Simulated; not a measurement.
# GdBr3 (C2/m): melt, quench and glass, part 4 of 4

Aim: pack the atoms of GdBr3 (C2/m) at random at 1.22 times the crystal's volume, melt them at 1600 K, quench, and relax to a glass.

DFT PBEsol, scalar-relativistic, plane waves, PAW. Earlier steps stand in the parts before.

### 17 The glass on a finer mesh

Contents of input.yaml:

```yaml
crystal:
  lattice:
    - [8.4329472777, 0.0, 0.0]
    - [0.0, 8.4329472777, 0.0]
    - [0.0, 0.0, 8.4329472777]
  atoms:
    - { symbol: Br, position: [0.4606489335, 0.6587395814, 0.7417505495] }
    - { symbol: Br, position: [0.1819683162, 0.7498670309, 1.0856086508] }
    - { symbol: Br, position: [0.3445932424, -0.0216505626, 0.4452941966] }
    - { symbol: Br, position: [0.6210580223, 0.2769916766, 0.5916396755] }
    - { symbol: Br, position: [0.7828455941, 0.4860287553, -0.0256138679] }
    - { symbol: Br, position: [0.0608614598, 0.4867613616, 0.5388188315] }
    - { symbol: Br, position: [0.1870387821, 0.1869470307, 0.8529216589] }
    - { symbol: Br, position: [0.6832049503, 0.6767304188, 0.3410661218] }
    - { symbol: Br, position: [0.5633050357, 0.9717468485, 0.0690583964] }
    - { symbol: Br, position: [0.3941477562, 0.3631054732, 0.2260221673] }
    - { symbol: Br, position: [0.842615568, 0.8936636925, 0.6584144776] }
    - { symbol: Br, position: [0.9292084181, 0.1461205325, 0.255929961] }
    - { symbol: Gd, position: [0.6690083677, 0.0117762265, 0.4059580145], spin: 7.58 }
    - { symbol: Gd, position: [0.7833685327, 0.559799005, 0.6530117485], spin: 7.54 }
    - { symbol: Gd, position: [0.2328215607, 0.076726334, 0.1379392498], spin: 7.54 }
    - { symbol: Gd, position: [0.4912909237, 0.6319909701, 0.0621433396], spin: 7.57 }
basis:
  ecutwfc: 420
kpoints:
  mp_grid: { grid: [2, 2, 2] }
hamiltonian:
  xc: pbesol
scf:
  occupations: { method: gaussian, width: 0.05 }
  lower_state_search: "off"
  n_extra_bands: 112
output:
  forces: true
  stress: true
  eigenvalues: true
  populations: true
  hubbard: { sites: [{ species: Gd, l: f }] }
  dos: { projected: true, de: 0.05 }
  bader: true
  write_density: true
  write_potential: true
  elf: true
  volumetric_format: npy
magnetization:
  spin_polarized: true
checkpoint:
  read: start.run
  write: ck
  compress: false
  write_wavefunctions: false
  write_every: 100000
```

It reads its starting density from start.run, saved by an earlier run on this cell.

Command:

```sh
> dft run input.yaml --threads 8 --pin off --max-ram 14336MiB --backend cpu --events-out ev --progress --plain --runs-dir out
```

Output:

```text
Warning: checkpoint.read: spin seed differs: saved 56eaf52bd866…, current 060534dbc835…; the loaded state replaces the seed-built initial guess (but the starting_ns of a DFT+U solve that opens without the state's occupation matrices), so the run may converge into the producing seed's basin, or, where the symmetry group that follows from this deck's starting moments and starting_ns does not hold the saved magnetisation, lose that magnetisation at its first build. Where atoms have moved since the state was saved, this difference can also decide whether moments are moved with them. A self-consistent run of this deck without the state starts from its starting moments and, under a DFT+U term, its starting_ns
Warning: RAYON_NUM_THREADS=8 ignored (pool sized by the plan → 8); use --threads N
Gd: projections on atomic orbitals take those of the free atom [Kr 4d10] 4f7 5s2 5p6 5d1 6s2, of charge +0.00 (hamiltonian.pseudopotentials.projection_atoms); the dataset's partial waves leave at most 2.5e-4 of an orbital's norm unspanned inside its sphere
scf.n_extra_bands = 112 over 78 filled bands (N_el = 156.0): the run solves 190 bands
Engine: dft, aarch64-unknown-linux-gnu
Pseudopotentials: kind: paw
Pseudopotential: Br, paw, valence charge 7, recommended cutoff 420 eV (normal), Br.paw
Pseudopotential: Gd, paw, valence charge 18, recommended cutoff 420 eV (normal), Gd.paw
Functional definition: PBEsol
  exchange = pbesol_x
  correlation = pbesol_c
Crystal: 16 atoms, lattice volume = 599.706 Å³
Basis set: ecut = 420 eV, 11753 PW (Γ), exchange–correlation on 120×120×120 points (8 copies of the dense FFT grid, shifted against one another)
Bands: 190, of which v1, the nominal top of the filled ones, is band 78 counted from 1 (77 counted from 0)
Symmetry: 1 space group operations
Space group: P1 (ITA 1), of the structure as read, at distance tolerance 8.4e-5 Å
Magnetic group: BNS 1.1 (UNI 1), of the structure as read, at distance tolerance 8.4e-5 Å
k-points: 8
Non-local potential: Br, projectors of the file, l = 0: 2, l = 1: 2, l = 2: 2
Non-local potential: Gd, projectors of the file, l = 0: 3, l = 1: 2, l = 2: 2, l = 3: 3
PAW form: soft (Blöchl's): semilocal exchange-correlation on the pseudo side does not see the compensation charge
PAW frozen core: Br, regenerated for the run's functional, and the local potential with it (the file was generated under x = pbe(κ = 0.804, μ = 0.2195149727645171), c = pbe(β = 0.06672455060314922))
PAW frozen core: Gd, regenerated for the run's functional, and the local potential with it (the file was generated under x = pbe(κ = 0.804, μ = 0.2195149727645171), c = pbe(β = 0.06672455060314922))
PAW one-centre angular grid: Br, 110 points (default); XC on 64 Gauss nodes
PAW one-centre angular grid: Gd, 590 points (default); XC on 64 Gauss nodes
Initial density: read from a saved state, or passed on in memory by an earlier SCF of this step, an earlier step, the calling program or the single point that the run made first
Starting moments: Σ|m| = 30.23 μB on 4 of 16 sites; this step starts from the density that it was given
Initial wavefunctions: pseudopotential atomic-orbital guess
Functional: x = pbesol(κ = 0.804, μ = 0.12345679012345678), c = pbesol(β = 0.046)
iter 1 solved again at ethr=5.37e-6 eV; its pass at ethr=3.10e-3 eV (dr2=8.38e-3 eV) is discarded
SCF iter   1: F=—  HF=-69778.129928 eV  |F-HF|=—  |Δ(HF+E_count)|=         —  Δρ=6.93e-4 (↑6.93e-4 ↓5.61e-4)  dr2=6.91e-3  dr2_m=2.43e-4  M=28.000 μB ∫|m|=28.133 μB  β_m=0.30  ethr=5.37e-6  ⟨swp⟩=8.4  Hψ=24487  notcnv=0
preconditioner: auto → Resta (q_TF=auto, 2.180 Å⁻¹)  ε∞=2.5  [insulator: Δε(μ)=1.499 eV  Ē_g=13.726 eV  σ=0.050 eV  W_gap=1.00  n_scr=92 (ndim 8)  ℏωp=16.9 eV  f_vac=0.168  D(μ)=0.00/eV (n_scr^D=0)  ε∞_Penn≈2.5]
spin=Collinear: Resta preconditioning applied to the charge; magnetization (m = ρ↑ − ρ↓) channel mixes plain (no charge-response kernel on spin).
SCF iter   2: F=—  HF=-69778.128968 eV  |F-HF|=—  |Δ(HF+E_count)|=   9.60e-4  Δρ=4.87e-4 (↑4.87e-4 ↓3.66e-4)  dr2=2.94e-3  dr2_m=1.23e-4  M=28.000 μB ∫|m|=28.131 μB  β_m=0.57  ethr=4.43e-6  ⟨swp⟩=1.5  Hψ=3432  notcnv=0
SCF iter   3: F=—  HF=-69778.128759 eV  |F-HF|=—  |Δ(HF+E_count)|=   2.09e-4  Δρ=1.95e-4 (↑1.33e-4 ↓1.95e-4)  dr2=7.42e-4  dr2_m=1.90e-5  M=28.000 μB ∫|m|=28.136 μB  β_m=0.48  ethr=1.89e-6  ⟨swp⟩=2.1  Hψ=3304  notcnv=0
SCF iter   4: F=—  HF=-69778.128577 eV  |F-HF|=—  |Δ(HF+E_count)|=   1.82e-4  Δρ=4.02e-5 (↑4.02e-5 ↓3.78e-5)  dr2=3.68e-5  dr2_m=1.57e-6  M=28.000 μB ∫|m|=28.133 μB  β_m=0.56  ethr=4.76e-7  ⟨swp⟩=2.1  Hψ=3401  notcnv=0
SCF iter   5: F=—  HF=-69778.128326 eV  |F-HF|=—  |Δ(HF+E_count)|=   2.50e-4  Δρ=1.65e-5 (↑1.43e-5 ↓1.65e-5)  dr2=6.86e-6  dr2_m=1.37e-7  M=28.000 μB ∫|m|=28.133 μB  β_m=0.67  ethr=2.36e-8  ⟨swp⟩=2.0  Hψ=2529  notcnv=0
SCF iter   6: F=—  HF=-69778.128334 eV  |F-HF|=—  |Δ(HF+E_count)|=   7.23e-6  Δρ=1.20e-5 (↑7.51e-6 ↓1.20e-5)  dr2=3.32e-6  dr2_m=4.30e-8  M=28.000 μB ∫|m|=28.133 μB  β_m=0.57  ethr=4.40e-9  ⟨swp⟩=2.0  Hψ=3140  notcnv=0
SCF iter   7: F=—  HF=-69778.128334 eV  |F-HF|=—  |Δ(HF+E_count)|=   2.16e-8  Δρ=2.86e-6 (↑2.73e-6 ↓2.86e-6)  dr2=2.82e-7  dr2_m=2.24e-9  M=28.000 μB ∫|m|=28.133 μB  β_m=0.60  ethr=2.13e-9  ⟨swp⟩=2.0  Hψ=2940  notcnv=0
SCF iter   8: F=-69778.128334 eV  HF=-69778.128334 eV  |F-HF|=6.66e-8  |Δ(HF+E_count)|=   3.34e-7  Δρ=9.46e-7 (↑8.91e-7 ↓9.46e-7)  dr2=2.86e-8  dr2_m=6.41e-10  M=28.000 μB ∫|m|=28.133 μB  ethr=6.41e-11  ⟨swp⟩=15.3  Hψ=21496  notcnv=0
SCF 1 converged in 8 iterations: F = -69778.128334 eV  dr2 = 2.86e-8
SCF converged after 8 iterations
Magnetization: 28.0000 μB (92.0000 up, 64.0000 down)
Absolute magnetization: 28.1317 μB (∫|ρ↑−ρ↓|, with the PAW one-centre terms)
Spin contamination: 0.0396 ħ² per cell (⟨S²⟩ above its minimum at these occupations)
Per-site moments (μB) at R_I (Å): [(0.005001168249076957, 1.1234607383962525), (-0.00028777546671638065, 1.154377886026896), (0.006788542413909312, 1.1427044023182622), (0.0006779111227308462, 1.1384941805860953), (-0.0022669852321164207, 1.1470059869516012), (0.000887711217671112, 1.0742981117424881), (0.004429099247827107, 1.0748771794530314), (0.00037265351629201394, 1.1879809135452648), (-0.002530951064573827, 1.2083680352356103), (-0.0008588017921648779, 1.1463129666433132), (-0.002962611030245052, 1.142251283067523), (-0.0031510480444979128, 1.144561427293497), (6.891472969017808, 1.1384941805860953), (6.8599989607483165, 1.0742981117424881), (6.856910445792672, 1.0748771794530314), (6.884616602473539, 1.1234607383962525)]
Free energy (F): -69778.128334 eV
Harris-Foulkes:  -69778.128334 eV  (|F-HF|=6.66e-8)
Internal energy: -69778.128334 eV  (E = F + TS)
E sigma→0 (E₀):  -69778.128334 eV
Fermi energy:    3.123454 eV
--- Per-component energies (eV) ---
  E_band       = -989.554887
  E_kinetic    = 3208.252612
  E_local      = -17176.156439  (includes V_loc(G=0)·N_el)
  E_nonlocal   = 2024.870616
  E_hartree    = 6887.891764
  E_xc         = -4063.583845
  E_vxc        = -2253.234484  (∫ρ·V_xc dr)
  E_paw        = -51826.667352  (= ΣΔE_a)
  E_vpaw       = -569.074334  (= ΣTr[D̂ρ^β])
  E_aug_tail   = -0.000002  (compensation charges beyond the density's cutoff)
  E_ewald      = -8836.487615
  E_core_change = 3.751927  (= ΣΔE_core)
  E_smearing   = -0.000000  (= −TS)
  E_closure    = -0.000000  (closes the sum)
  Σ components = -69778.128334   (vs F -69778.128334, Δ=0.00e0)
--- Forces (eV/Å), atoms counted from 1 ---
  atom   1  Br    -0.02101062    -0.00951948    -0.02211729
  atom   2  Br    -0.06783251    -0.01462478     0.00628886
  atom   3  Br    -0.01766208    -0.00434184     0.07533224
  atom   4  Br     0.03083346     0.00302397     0.01979435
  atom   5  Br     0.02649030     0.06453009     0.03604169
  atom   6  Br     0.02032671     0.01793384     0.01933213
  atom   7  Br     0.01284116    -0.03066771    -0.02821445
  atom   8  Br     0.01086832    -0.06178202     0.00253834
  atom   9  Br     0.02752350    -0.00286602    -0.00043041
  atom  10  Br     0.00113732    -0.02322667    -0.03544355
  atom  11  Br     0.02398962    -0.00049273     0.07966887
  atom  12  Br     0.01722394    -0.00134535    -0.02451508
  atom  13  Gd    -0.09325197    -0.05380955    -0.05115675
  atom  14  Gd    -0.10261195     0.11721992     0.04701751
  atom  15  Gd     0.13542681    -0.06584033     0.00816235
  atom  16  Gd    -0.00427810     0.06581833    -0.13224993
  max |Σ_I F_I| component: 4.89e-5 eV/Å
--- Stress (GPa, compression-positive) ---
       -0.197972       0.113537       0.226350
        0.113538      -0.146130       0.136118
        0.226350       0.136117       0.401200
  P = ⅓ Tr σ = 0.0190 GPa (0.190 kbar)
--- Band table (eV; the first three rows and the last of 16) ---
  k-point 0 ↑: bands = ["-41.8147", "-41.7995", "-41.3914", "-41.3112", "-19.3103", "-19.2855", "-19.2723", "-19.2617", "-19.2509", "-19.2284", "-18.9015", "-18.8767", "-18.8351", "-18.8261", "-18.8001", "-18.7533", "-11.8411", "-11.5516", "-11.2043", "-11.1388", "-11.0719", "-11.0481", "-10.9434", "-10.8884", "-10.8709", "-10.8335", "-9.9627", "-9.8805", "-1.4988", "-1.3989", "-1.3564", "-1.3404", "-1.3319", "-1.3275", "-1.3177", "-1.3095", "-1.3021", "-1.2956", "-1.2930", "-1.2757", "-1.2736", "-1.2664", "-1.1697", "-1.0234", "-0.9872", "-0.9426", "-0.8902", "-0.8747", "-0.8584", "-0.8526", "-0.8426", "-0.8335", "-0.8260", "-0.8083", "-0.7775", "-0.7718", "-0.7564", "-0.7470", "-0.7346", "-0.5780", "-0.4234", "-0.3204", "-0.1393", "-0.0484", "0.0430", "0.1508", "0.1817", "0.2178", "0.3475", "0.3758", "0.5198", "0.5855", "0.6497", "0.7535", "0.7646", "0.9331", "1.0732", "1.1014", "1.1775", "1.2190", "1.2881", "1.4009", "1.4442", "1.5576", "1.6251", "1.7006", "1.8745", "2.0272", "2.1533", "2.1902", "2.2336", "2.3695", "5.6302", "5.8151", "6.0668", "6.1533", "6.1976", "6.2814", "6.4610", "6.5797", "6.6733", "6.7124", "6.8564", "6.9725", "7.1279", "7.3189", "7.6922", "7.9506", "8.0221", "8.1052", "8.2499", "8.4699", "8.6700", "9.4945", "9.9275", "10.1666", "10.1957", "10.2525", "10.2944", "10.3738", "10.5556", "10.7523", "10.9965", "11.0744", "11.1080", "11.2471", "11.3839", "11.4006", "11.6056", "11.6545", "11.7909", "11.8433", "12.0802", "12.1813", "12.3050", "12.3947", "12.5894", "12.6353", "12.7956", "12.8872", "13.0155", "13.1603", "13.2640", "13.3777", "13.5249", "13.6195", "13.7202", "13.8329", "14.0267", "14.0611", "14.1308", "14.2760", "14.2898", "14.4292", "14.4985", "14.6381", "14.6561", "14.8015", "14.9175", "14.9617", "15.0721", "15.1815", "15.5027", "15.5377", "15.6168", "15.8160", "15.8579", "16.0458", "16.2758", "16.4290", "16.4819", "16.7457", "16.9258", "16.9803", "17.1254", "17.2430", "17.4154", "17.5229", "17.6837", "17.7737", "17.9670", "18.0389", "18.0974", "18.3026", "18.3862", "18.5308", "18.5861", "18.6959", "18.8647", "19.0019"]
[... 3 lines left out ...]
--- Löwdin populations: 16 sites ---
  site symbol       q [e]    m [muB]
     0     Br      7.1529     0.0144
     1     Br      7.1576     0.0058
     2     Br      7.1640     0.0174
     3     Br      7.1352     0.0066
     4     Br      7.1545     0.0032
     5     Br      7.2267     0.0094
     6     Br      7.2230     0.0145
     7     Br      7.1024     0.0065
     8     Br      7.1324     0.0015
     9     Br      7.1703     0.0040
    10     Br      7.1452     0.0014
    11     Br      7.1550     0.0019
    12     Gd     17.4097     6.9760
    13     Gd     17.4566     6.9750
    14     Gd     17.4432     6.9697
    15     Gd     17.3872     6.9737
  spilling = 0.002462 (of n_electrons = 156.000000)
--- Bader charges: 16 sites ---
  site symbol  charge [e]  shift [e]    m [muB]
     0     Br     -0.6128     0.0001     0.0202
     1     Br     -0.6226     0.0000     0.0138
     2     Br     -0.6171     0.0001     0.0221
     3     Br     -0.6169     0.0001     0.0155
     4     Br     -0.6208     0.0001     0.0117
     5     Br     -0.5882     0.0004     0.0143
     6     Br     -0.5887     0.0004     0.0187
     7     Br     -0.6505     0.0000     0.0167
     8     Br     -0.6472     0.0000     0.0119
     9     Br     -0.6403     0.0000     0.0135
    10     Br     -0.6120     0.0001     0.0101
    11     Br     -0.6322     0.0001     0.0116
    12     Gd      1.8733     0.0002     6.9578
    13     Gd      1.8471     0.0005     6.9552
    14     Gd      1.8524     0.0005     6.9505
    15     Gd      1.8765     0.0002     6.9564
  estimated error of the sums over rays = 5.3e-4 e
--- Occupation matrices: 4 shells (Löwdin-built; ε = 2.00e-2, provisional) ---
  Gd12 f_4F: site group C1 (1)
  Gd12 f_4F up     Tr n = 6.9978  λ = 0.999 1.000 1.000 1.000 1.000 1.000 1.000  [7× z3 0.14 A(1.00)]
  Gd12 f_4F dn     Tr n = 0.1441  λ = 0.005 0.011 0.013 0.021 0.025 0.034 0.036  [7× z3 0.14 A(1.00)]
  Gd13 f_4F: site group C1 (1)
  Gd13 f_4F up     Tr n = 6.9976  λ = 0.999 0.999 1.000 1.000 1.000 1.000 1.000  [7× z3 0.14 A(1.00)]
  Gd13 f_4F dn     Tr n = 0.1492  λ = 0.001 0.009 0.012 0.017 0.028 0.034 0.047  [7× z3 0.14 A(1.00)]
  Gd14 f_4F: site group C1 (1)
  Gd14 f_4F up     Tr n = 6.9977  λ = 0.999 1.000 1.000 1.000 1.000 1.000 1.000  [7× z3 0.14 A(1.00)]
  Gd14 f_4F dn     Tr n = 0.1518  λ = 0.001 0.008 0.013 0.015 0.030 0.035 0.050  [7× z3 0.14 A(1.00)]
  Gd15 f_4F: site group C1 (1)
  Gd15 f_4F up     Tr n = 6.9978  λ = 0.999 1.000 1.000 1.000 1.000 1.000 1.000  [7× z3 0.14 A(1.00)]
  Gd15 f_4F dn     Tr n = 0.1444  λ = 0.004 0.009 0.011 0.020 0.026 0.031 0.042  [7× z3 0.14 A(1.00)]
  Tr n, λ and their labels are of the run-group-symmetrised matrices; stabiliser: 1 of 2 elements of G0×{1,Θ} (closed), max defect 8.4e-16 at τ = 4.2e-3
```

Run time: 40 s. Hardware: 8 threads of Arm Neoverse V1, shared host; peak memory 3.8 GiB.

This gives: volume 37.482 Å³/atom, pressure 0.02 GPa, gap on the mesh 1.49 eV, spin moments in the atoms' spheres Gd 6.89, 6.86, 6.88 μB.

The density of states, summed over windows 1 eV wide (valence-band top at zero):

```tsv
from	to	up	down	Br 4p	Gd 4f	Gd 5d
-7	-6	0.00	0.00	0.00	0.00	0.00
-6	-5	0.00	0.00	0.00	0.00	0.00
-5	-4	0.00	0.00	0.00	0.00	0.00
-4	-3	30.69	2.74	5.16	27.04	0.61
-3	-2	10.33	10.15	16.46	0.65	2.65
-2	-1	11.98	13.00	22.26	0.45	1.77
-1	0	10.95	10.11	19.54	0.41	0.83
0	1	0.05	0.00	0.05	0.00	0.00
1	2	0.00	18.00	0.26	17.57	0.06
2	3	0.00	10.00	0.26	9.64	0.04
3	4	6.00	0.31	0.61	0.00	5.20
4	5	7.00	8.45	1.80	0.04	11.90
```

Density in a lattice plane of the grid's cell (edges 8.43 and 8.43 Å, at 0.069 of the third edge), which holds Br and Gd.

Ten even steps from '0' (0.00 e/Å³) to '9' (12.44 e/Å³):
```
000000000000000000000000
000000000000000000000000
000000000000000000000000
000000000000000000000000
000000000000000000000000
000000000013420000000000
000000000038961000000000
000000000027851000000000
000000000002210000000000
000000000000000000000000
000000000000000000000000
000000000000000000000000
000000000000000000000000
000000000000000000000000
000000000000000000000000
000000000000000000000000
000001100000000000000000
000013310000000000000000
000013310000000000000000
000000100000000000000000
```
Columns run along the first of these edges and rows up along the second, over one cell in 24 and 20 even steps from the bottom left corner. Atoms in the plane (fractional): Br at (0.18, 0.75), Br at (0.56, 0.97), Gd at (0.49, 0.63).

ELF in the same plane.

Ten even steps from ' ' (0.00) to '@' (0.90):
```
        ........  ::%%@@++    **@@%%++          
  --++******==::....**@@@@####@@@@##==          
--**%%@@@@@@@@##==..::**%%@@@@%%##==..          
++%%@@%%--==%%@@**..  ..::--====--..          ..
**@@@@==    **@@**..::==++==..                ..
++%%@@%%--==@@@@==::##@@@@@@**..      ..        
..**@@@@@@@@@@##::++@@**==%%%%--  ::--====::    
  ::**##%%%%**--..++@@##**@@%%::::**%%%%%%##--  
    ..----::..    ::**%%@@%%==..++%%@@@@@@@@##::
                ......----::..::##@@@@@@@@@@%%==
            ..--++++==::..    --##@@@@@@@@@@%%==
            ::==##%%%%**==..  ::**%%@@@@@@%%++..
            ..==**##%%##++..    --**####**--    
              ::==**##**==..      ......        
                ..------..                  ....
..      ..::....                        ..--==--
::    ..==####++::    ..--==++==::      --++++==
::    --%%@@@@%%++  ..**%%@@@@%%##--    ::==++==
..    ==%%@@@@%%++..++@@@@%%%%@@@@**..    ::==--
      ..++####++::..##@@**    **@@%%==      ....
```
Columns run along the first of these edges and rows up along the second, over one cell in 24 and 20 even steps from the bottom left corner. Atoms in the plane (fractional): Br at (0.18, 0.75), Br at (0.56, 0.97), Gd at (0.49, 0.63).

Both are smooth fields of the valence electrons: close to the nuclei they are not physical.

Spin density (up less down) in a lattice plane of the grid's cell (edges 8.43 and 8.43 Å, at 0.069 of the third edge), which holds Br and Gd.

Ten even steps from ' ' (0.00 e/Å³) to '@' (12.38 e/Å³):
```
                                                
                                                
                                                
                                                
                                                
                      ....                      
                    ..##@@==                    
                      ++##--                    
                                                
                                                
                                                
                                                
                                                
                                                
                                                
                                                
                                                
          ....                                  
          ....                                  
                                                
```
Columns run along the first of these edges and rows up along the second, over one cell in 24 and 20 even steps from the bottom left corner. Atoms in the plane (fractional): Br at (0.18, 0.75), Br at (0.56, 0.97), Gd at (0.49, 0.63).

Maxima of ELF outside the ion cores: 0.91 in the shell around Br, 0.9 Å from Br.

### 18 Summary of results

What follows sums up all 4 parts.

```
                                quantity                                    value
                          liquid: length                        110 steps of 3 fs
liquid: temperature, first and last step                          1500 and 1749 K
        liquid: temperature, second half          mean 1553 K, from 691 to 2413 K
   liquid: potential energy, second half  +12 meV/atom from this run's first step
                          quench: length                         92 steps of 3 fs
quench: temperature, first and last step                           1500 and 334 K
        quench: temperature, second half           mean 845 K, from 300 to 1416 K
   quench: potential energy, second half  -13 meV/atom from this run's first step
                      glass over crystal                             +91 meV/atom
            volume of glass over crystal                                    0.998
      gap on the mesh, glass and crystal                         1.49 eV, 2.22 eV
```

What this shows: Liquid: Against a set 1600 K the second half averages 1553 K with a spread of 417 K (in equilibrium 16 atoms would scatter by about 327 K, over a far longer run). Over the second half Br atoms stand 0.6 Å (root mean square) from where they began, and the farthest move is 1.2 Å. No element travels much more than 1 Å, so the liquid hasn't yet diffused. Quench: The set-point goes from 1600 to 300 K in 276 fs, and the last tenth of the run averages 375 K. Such a rate, of order 10^16 K/s, is far beyond any furnace or quench, and the atoms lag the set-point. Over the second half Br atoms stand 0.4 Å (root mean square) from where they began, and the farthest move is 0.6 Å. The glass lies 91 meV/atom above the crystal at -0.2 % in volume. It was relaxed at the zone centre and read on a 2×2×2 mesh, where it is no exact minimum (largest force component 0.14 eV/Å), and it is one small sample. The runs last under a picosecond at the zone centre alone, so the structures keep a memory of the random packing. No Hubbard term acts on the 4f shell of Gd, so its valence, moment and levels hold for this functional alone. The electronic state reached may lie above the lowest one, which would shift these energies. Spin–orbit coupling is left out.
